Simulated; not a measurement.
**Al2Si3N: what a guessed cell relaxes into**

Aim: relax a trial structure of Al2Si3N and see where it ends.

Method: DFT PBE, scalar-relativistic, plane waves, PAW.

### 1 Starting point

The structure is hexagonal, space group P6/mmm (No. 191). The conventional cell has a = 4.607 Å, b = 4.607 Å, c = 5.624 Å, α = 90.00°, β = 90.00°, γ = 120.00°. Around Al (site symmetry -6m2) lie 3 Al at 2.66 Å. Around Si (site symmetry mmm) lie 4 Si at 2.30 Å and 2 N at 2.30 Å. N (site symmetry 6/mmm) is surrounded by 6 Si at 2.30 Å.

Coordinates:

```
Al Si N
1.0
     4.60694    0.00000    0.00000
    -2.30347    3.98972    0.00000
     0.00000    0.00000    5.62403
Al Si N
2 3 1
Cartesian
  0.0000 2.6598 2.8120
  2.3035 1.3299 2.8120
  2.3035 0.0000 0.0000
  -1.1517 1.9949 0.0000
  1.1517 1.9949 0.0000
  0.0000 0.0000 0.0000
```

A structure generator made this guess: random cell by space group and Wyckoff sites (P6/mmm, No. 191). Lengths come from tabulated atomic sizes and are only a guess.

### 2 The guess as it stands, on a coarse mesh

Input file input.yaml:

```yaml
crystal:
  lattice:
    - [4.60693751, 0.0, 0.0]
    - [-2.30346876, 3.98972492, 0.0]
    - [0.0, 0.0, 5.62402967]
  atoms:
    - { symbol: Al, position: [0.33333333, 0.66666667, 0.5] }
    - { symbol: Al, position: [0.66666667, 0.33333333, 0.5] }
    - { symbol: Si, position: [0.5, 0.0, 0.0] }
    - { symbol: Si, position: [0.0, 0.5, 0.0] }
    - { symbol: Si, position: [0.5, 0.5, 0.0] }
    - { symbol: "N", position: [0.0, 0.0, 0.0] }
basis:
  ecutwfc: 420
kpoints:
  mp_grid: { grid: [6, 6, 4] }
hamiltonian:
  xc: pbe
scf:
  occupations: { method: gaussian, width: 0.1 }
  lower_state_search: "off"
output:
  forces: true
  stress: true
  eigenvalues: true
```

Command:

```console
$ dft run input.yaml --threads 1 --pin off --max-ram 2560MiB --backend cpu --events-out ev --progress --plain --runs-dir out
```

Standard output, cut to the lines that bear on the results:

```text
[...]
SCF converged after 7 iterations
Free energy (F): -3360.701101 eV
[...]
E sigma→0 (E₀):  -3360.694860 eV
Entropy (-TS):   -0.012482 eV (-2.080 meV/atom)
Fermi energy:    6.557868 eV
[...]
--- Forces (eV/Å), atoms counted from 1 ---
  atom   1  Al    -0.00000000    -0.00000000    -0.00000000
  atom   2  Al     0.00000000     0.00000000     0.00000000
  atom   3  Si    -0.00000000    -0.00000000     0.00000000
  atom   4  Si    -0.00000000     0.00000000    -0.00000000
  atom   5  Si    -0.00000000    -0.00000000     0.00000000
  atom   6  N      0.00000000    -0.00000000    -0.00000000
[...]
--- Stress (GPa, compression-positive) ---
        8.183634       0.000000       0.000000
        0.000000       8.183634      -0.000000
        0.000000      -0.000000     -11.718009
  P = ⅓ Tr σ = 1.5498 GPa (15.498 kbar)
--- Band table (eV; the first three rows and the last of 21) ---
  k-point 0: bands = ["-8.9774", "-3.6231", "-0.2262", "0.3208", "0.3208", "0.5238", "0.6739", "2.5086", "2.5086", "6.1397", "7.7947", "7.7947", "8.4786", "8.6453", "8.6453", "9.0695", "9.9321", "9.9321"]
[...]
```

It took 3 s on 1 thread of Arm Neoverse V1, shared host; peak memory 0.34 GiB.

Read-out: pressure 1.5 GPa, largest force 0.00 eV/Å, gap on this mesh none (metal). A cheap, loose relaxation comes first.

### 3 Spin check on a coarse mesh

input.yaml, as its differences from that of step 2:

```diff
@@ -11,3 +11,3 @@
     - { symbol: Si, position: [0.5, 0.5, 0.0] }
-    - { symbol: "N", position: [0.0, 0.0, 0.0] }
+    - { symbol: "N", position: [0.0, 0.0, 0.0], spin: 1.0 }
 basis:
@@ -25 +25,4 @@
   eigenvalues: true
+  populations: true
+magnetization:
+  spin_polarized: true
```

Command:

```console
$ dft run input.yaml --threads 1 --pin off --max-ram 2560MiB --backend cpu --events-out ev --progress --plain --runs-dir out
```

Standard output, cut to the lines that bear on the results:

```text
[...]
SCF converged after 17 iterations
Magnetization: -0.0000 μB (11.5000 up, 11.5000 down)
Absolute magnetization: 0.0000 μB (∫|ρ↑−ρ↓|, with the PAW one-centre terms)
Spin contamination: 0.0000 ħ² per cell (⟨S²⟩ above its minimum at these occupations)
[...]
--- Löwdin populations: 6 sites ---
  site symbol       q [e]    m [muB]
     0     Al      2.9593    -0.0000
     1     Al      2.9593    -0.0000
     2     Si      3.6293    -0.0000
     3     Si      3.6293    -0.0000
     4     Si      3.6293    -0.0000
     5      N      5.7440    -0.0000
  spilling = 0.019547 (of n_electrons = 23.000000)
```

It took 11 s on 1 thread of Arm Neoverse V1, shared host; peak memory 0.37 GiB.

By site:

```
atom  Löwdin electrons
 Al1              2.96
 Al2              2.96
 Si3              3.63
 Si4              3.63
 Si5              3.63
  N6              5.74
```

The Löwdin counts miss 0.45 of the 23 electrons, which the atomic orbitals do not span, so they are no charges.

The same cell is solved with trial moments on N. The largest site moment that stays is 0.00 μB and the cell's total 0.00 μB. The workflow keeps spin only above 0.25 μB on a site, so the next run goes without spin.

(Continued in part 2 of 4.)
